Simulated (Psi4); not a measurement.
# Be2H4 ((HBe-mu-H)2) at AQCC/def2-SVP (DKH3, Cholesky decomposition), part 2 of 2

Psi4 1.11. Earlier steps stand in the parts before.

## Step 3: The distorted shape, same level

run.py

```python
import psi4

psi4.set_memory('1600 MB')
psi4.set_num_threads(1)
psi4.set_output_file('psi4.out', False)

m = psi4.geometry("""
0 1
Be
H 1 1.291997
H 1 1.474729 2 133.99802
Be 3 1.48138 1 87.48014 2 -179.41964
H 4 2.1976 3 133.52785 1 179.67916
H 4 1.4745 3 92.58335 1 -0.23825
units angstrom
""")

psi4.set_options({
    'basis': 'def2-SVP',
    'scf_type': 'cd',
    'relativistic': 'dkh',
    'dkh_order': 3,
})

e_tot, wfn = psi4.energy("aqcc", molecule=m, return_wfn=True)
print(f'aqcc energy: {e_tot:.10f} Eh')
```

Run with:

```console
$ python run.py
```

psi4.out:

```text
Psi4 1.11 release

Relativistic analytic gradients are not implemented yet, re-routing to finite differences.

   => Loading Basis Set <=

    Name: DEF2-SVP
    Role: ORBITAL
    Keyword: BASIS

         ---------------------------------------------------------
                                   SCF
                              RHF Reference
                        1 Threads,   1525 MiB Core
         ---------------------------------------------------------

  ==> Geometry <==

    Molecular point group: c1
    Full point group: C1

    Geometry (in Angstrom), charge = 0, multiplicity = 1:

       Center              X                  Y                   Z               Mass
    ------------   -----------------  -----------------  -----------------  -----------------
         BE           0.008356031261     0.007098283294     1.063298584978     9.012183065000
         H            0.008356031261     0.007098283294     2.355295584978     1.007825032230
         H            0.008356031261     1.067964948932     0.038902401278     1.007825032230
         BE          -0.006634386717    -0.006855564290    -0.980422304656     9.012183065000
         H           -0.031581199313    -0.008507591040    -3.177880082941     1.007825032230
         H           -0.000526170231    -1.068726085483     0.042584995374     1.007825032230

  Running in c1 symmetry.

  Rotational constants: A =      7.32645  B =      0.48683  C =      0.45650 [cm^-1]
  Rotational constants: A = 219641.45870  B =  14594.89445  C =  13685.64339 [MHz]
  Nuclear repulsion =   14.675327653017206

  Charge       = 0
  Multiplicity = 1
  Electrons    = 12
  Nalpha       = 6
  Nbeta        = 6

  ==> Algorithm <==

  SCF Algorithm Type is CD.
  DIIS enabled.
  MOM disabled.
  Fractional occupation disabled.
  Guess Type is SAD.
  Energy threshold   = 1.00e-08
  Density threshold  = 1.00e-08
  Integral threshold = 1.00e-12

  ==> Primary Basis <==

  Basis Set: DEF2-SVP
    Blend: DEF2-SVP
    Number of shells: 22
    Number of basis functions: 38
    Number of Cartesian functions: 38
    Spherical Harmonics?: true
    Max angular momentum: 1

   => Loading Basis Set <=

    Name: (DEF2-SVP AUX)
    Role: DECON
    Keyword: BASIS_RELATIVISTIC

  ==> Integral Setup <==

  ==> CDJK: Cholesky-decomposed J/K Matrices <==

    J tasked:                     Yes
    K tasked:                     Yes
    wK tasked:                     No
    Integrals threads:              1
    Memory [MiB]:                1144
    Algorithm:                   Core
    Integral Cache:              NONE
    Schwarz Cutoff:             1E-12
    Cholesky tolerance:      1.00E-04
    No. Cholesky vectors:         152

    Computing 3-order Douglas-Kroll-Hess integrals.
    Adding Douglas-Kroll-Hess corrections to the potential integrals.
  Minimum eigenvalue in the overlap matrix is 1.3243548034E-03.
  Reciprocal condition number of the overlap matrix is 2.4613700605E-04.
    Using symmetric orthogonalization.

  ==> Pre-Iterations <==

  SCF Guess: Superposition of Atomic Densities via on-the-fly atomic UHF (no occupation information).

   -------------------------
    Irrep   Nso     Nmo
   -------------------------
     A         38      38
   -------------------------
    Total      38      38
   -------------------------

  ==> Iterations <==

                        Total Energy        Delta E     RMS |[F,P]|

   @RHF iter SAD:   -30.62138664048855   -3.06214e+01   0.00000e+00
   @RHF iter   1:   -31.44990434487826   -8.28518e-01   2.34044e-03 ADIIS/DIIS
   @RHF iter   2:   -31.46043619675390   -1.05319e-02   3.92640e-04 ADIIS/DIIS
   @RHF iter   3:   -31.46073742524811   -3.01228e-04   8.50106e-05 DIIS
   @RHF iter   4:   -31.46075640346100   -1.89782e-05   1.20152e-05 DIIS
   @RHF iter   5:   -31.46075685806989   -4.54609e-07   2.24796e-06 DIIS
   @RHF iter   6:   -31.46075687478534   -1.67155e-08   3.60681e-07 DIIS
   @RHF iter   7:   -31.46075687521979   -4.34447e-10   4.58475e-08 DIIS
   @RHF iter   8:   -31.46075687522789   -8.10729e-12   1.14994e-08 DIIS
   @RHF iter   9:   -31.46075687522871   -8.17124e-13   2.50371e-09 DIIS
  Energy and wave function converged.

  ==> Post-Iterations <==

    Orbital Energies [Eh]
    ---------------------

    Doubly Occupied:

       1A     -4.783737     2A     -4.720489     3A     -0.673038
       4A     -0.495952     5A     -0.473578     6A     -0.345571

    Virtual:

       7A      0.001610     8A      0.083790     9A      0.097548
      10A      0.110972    11A      0.113754    12A      0.140018
      13A      0.181066    14A      0.203623    15A      0.254948
      16A      0.298179    17A      0.339089    18A      0.349557
      19A      0.375192    20A      0.439011    21A      0.447407
      22A      0.570109    23A      0.822162    24A      0.837026
      25A      0.865184    26A      1.075146    27A      1.576863
      28A      1.652464    29A      1.676498    30A      1.748120
      31A      1.748839    32A      1.806627    33A      1.850941
      34A      1.861383    35A      1.993635    36A      2.047155
      37A      2.090240    38A      2.301972

    Final Occupation by Irrep:
              A
    DOCC [     6 ]
    NA   [     6 ]
    NB   [     6 ]

  @RHF Final Energy:   -31.46075687522871

   => Energetics <=

    Nuclear Repulsion Energy =             14.6753276530172059
    One-Electron Energy =                 -69.2874394319569831
    Two-Electron Energy =                  23.1513549037110664
    Total Energy =                        -31.4607568752287108

Computation Completed

Properties will be evaluated at   0.000000,   0.000000,   0.000000 [a0]

Properties computed using the SCF density matrix

 Multipole Moments:

 ------------------------------------------------------------------------------------
     Multipole            Electronic (a.u.)      Nuclear  (a.u.)        Total (a.u.)
 ------------------------------------------------------------------------------------

 L = 1.  Multiply by 2.5417464519 to convert [e a0] to [Debye]
 Dipole X            :          0.0343783           -0.0160792            0.0182991
 Dipole Y            :          0.0051023           -0.0022669            0.0028355
 Dipole Z            :          1.6235240           -0.7740167            0.8495074
 Magnitude           :                                                    0.8497092

 ------------------------------------------------------------------------------------

	total time  =          1 seconds =       0.02 minutes
   => Loading Basis Set <=

    Name: (DEF2-SVP AUX)
    Role: DECON
    Keyword: BASIS_RELATIVISTIC

 MINTS: Wrapper to libmints.

   Calculation information:
      Number of threads:                 1
      Number of atoms:                   6
      Number of AO shells:              22
      Number of SO shells:              22
      Number of primitives:             42
      Number of atomic orbitals:        38
      Number of basis functions:        38

      Number of irreps:                  1
      Integral cutoff                 1.00e-12
      Number of functions per irrep: [  38 ]

 OEINTS: Overlap, kinetic, potential, dipole, and quadrupole integrals
         stored in file 35.

      Computing two-electron integrals...done
      Computed 247701 non-zero two-electron integrals.
        Stored in file 33.

        ==> Transform all two-electron integrals <==

	Presorting SO-basis two-electron integrals.
	Sorting File: SO Ints (nn|nn) nbuckets = 1
	Constructing frozen core operators
	Starting first half-transformation.
	Sorting half-transformed integrals.
	First half integral transformation complete.
	Starting second half-transformation.
	Two-electron integral transformation complete.

	total time  =          0 seconds =       0.00 minutes

        **********************************************************
        *                                                        *
        *                   CCSD Integral Sort                   *
        *                                                        *
        **********************************************************

        CC integral sort will use                     12.76 mb

        Number of (ab|cd) temporary files:                2
        Number of (ab|ci) temporary files:                3
        Starting temporary file number:                 270

        Initial sort........done.

        Sort (IJ|KL)........done.
        Sort (IJ|KA) 1/2....done.
        Sort (IJ|KA) 2/2....done.
        Sort (IA|JB)........done.
        Sort (IJ|AB)........done.
        Sort (IA|BC) 1/3....done.
        Sort (IA|BC) 2/3....done.
        Sort (IA|BC) 3/3....done.
        Sort (AB|CD) 1/2....done.
        Sort (AB|CD) 2/2....done.

	total time  =          0 seconds =       0.00 minutes

        *******************************************************
        *                                                     *
        *                        AQCC                         *
        *         Averaged Quadratic Coupled Cluster          *
        *                                                     *
        *                                                     *
        *******************************************************

  ==> Input parameters <==

        Freeze core orbitals?                  no
        Use frozen natural orbitals?           no
        r_convergence:                  1.000e-07
        e_convergence:                  1.000e-06
        Number of DIIS vectors:                 8
        Number of frozen core orbitals:         0
        Number of active occupied orbitals:     6
        Number of active virtual orbitals:     32
        Number of frozen virtual orbitals:      0

  ==> Memory <==

        available memory =                           1525.88 mb
        minimum memory requirements for QCISD =         0.87 mb
        (T) algorithm:                                  0.62 mb (low-memory)
        memory requirements for QCISD(T) =              0.62 mb

  ==> Define tiling <==

        v(ab,cd) diagrams will be evaluated in   1 blocks.
        v(ab,ci) diagrams will be evaluated in   1 blocks over ov2.
        v(ab,ci) diagrams will be evaluated in   1 blocks over ov.

  Allocate cpu memory (     2.99 mb).....done.
  Initialize cpu memory..................done.

  Begin AQCC iterations

   Iter  DIIS          Energy       d(Energy)          |d(T)|     time
      0   0 1   -0.1014900732   -0.1014900732    0.2170253470        0
      1   1 1   -0.1239640941   -0.0224740210    0.0647786218        0
      2   2 1   -0.1335974525   -0.0096333584    0.0311678686        0
      3   3 1   -0.1361402403   -0.0025427878    0.0098761143        0
      4   4 1   -0.1364141384   -0.0002738981    0.0021996588        0
      5   5 1   -0.1364263687   -0.0000122303    0.0007806721        0
      6   6 1   -0.1364278969   -0.0000015282    0.0002294978        0
      7   7 1   -0.1364280321   -0.0000001352    0.0000602714        0
      8   8 1   -0.1364280420   -0.0000000099    0.0000165504        1
      9   8 2   -0.1364280427   -0.0000000007    0.0000057755        0
     10   8 3   -0.1364280428   -0.0000000001    0.0000021571        0
     11   8 4   -0.1364280428   -0.0000000000    0.0000007231        0
     12   8 5   -0.1364280428   -0.0000000000    0.0000002269        0
     13   8 6   -0.1364280428   -0.0000000000    0.0000000917        0

  AQCC iterations converged!

  AQCC variational energy:      -0.136428042836
  AQCC transition energy:       -0.136428039817

        OS SCS-MP2 correlation energy:          -0.114869121251
        SS SCS-MP2 correlation energy:          -0.001921935158
        SCS-MP2 correlation energy:             -0.116791056409
      * SCS-MP2 total energy:                  -31.577547931637

        OS MP2 correlation energy:              -0.095724267709
        SS MP2 correlation energy:              -0.005765805473
        MP2 correlation energy:                 -0.101490073182
      * MP2 total energy:                      -31.562246948411

        OS AQCC correlation energy:             -0.129692662420
        SS AQCC correlation energy:             -0.006735377396
        AQCC correlation energy:                -0.136428042836
      * AQCC total energy:                     -31.597184918064

  Total time for AQCC iterations:       0.10 s (user)
                                        0.11 s (system)
                                           1 s (total)

  Time per iteration:                   0.01 s (user)
                                        0.01 s (system)
                                        0.08 s (total)

	total time  =          1 seconds =       0.02 minutes
```

The script printed:

```text
aqcc energy: -31.5971849181 Eh
```

It took 3.9 s on 1 thread of Intel Xeon 6975P-C (Granite Rapids), shared host; peak memory 0.21 GiB.

## Step 4: Results

What follows sums up all 2 parts.

At AQCC/def2-SVP (DKH3, Cholesky decomposition):

| quantity | value |
| --- | --- |
| first shape: total energy | -31.67103 Eh |
| first shape: HOMO energy (Hartree–Fock orbitals) | -12.25 eV |
| first shape: LUMO energy (Hartree–Fock orbitals) | 0.54 eV |
| first shape: HOMO–LUMO gap (Hartree–Fock orbitals) | 12.80 eV |
| first shape: correlation energy | -127.7 mEh |
| distorted shape: total energy | -31.59718 Eh |
| distorted shape: HOMO energy (Hartree–Fock orbitals) | -9.40 eV |
| distorted shape: LUMO energy (Hartree–Fock orbitals) | 0.04 eV |
| distorted shape: HOMO–LUMO gap (Hartree–Fock orbitals) | 9.45 eV |
| distorted shape: correlation energy | -136.4 mEh |
| energy change with the Be4–H5 bond stretched from 1.293 to 2.198 Å | 2.009 eV |

What this shows: One bond (distorted shape) is far stretched, which a spin-restricted single reference describes badly; a broken-symmetry solution may lie lower. With the Be4–H5 bond stretched from 1.293 to 2.198 Å the energy rises by 2.01 eV (194 kJ/mol). The first shape isn't relaxed at this level, so the change isn't measured from a minimum. A restricted reference can't describe the breaking bond well at this length.
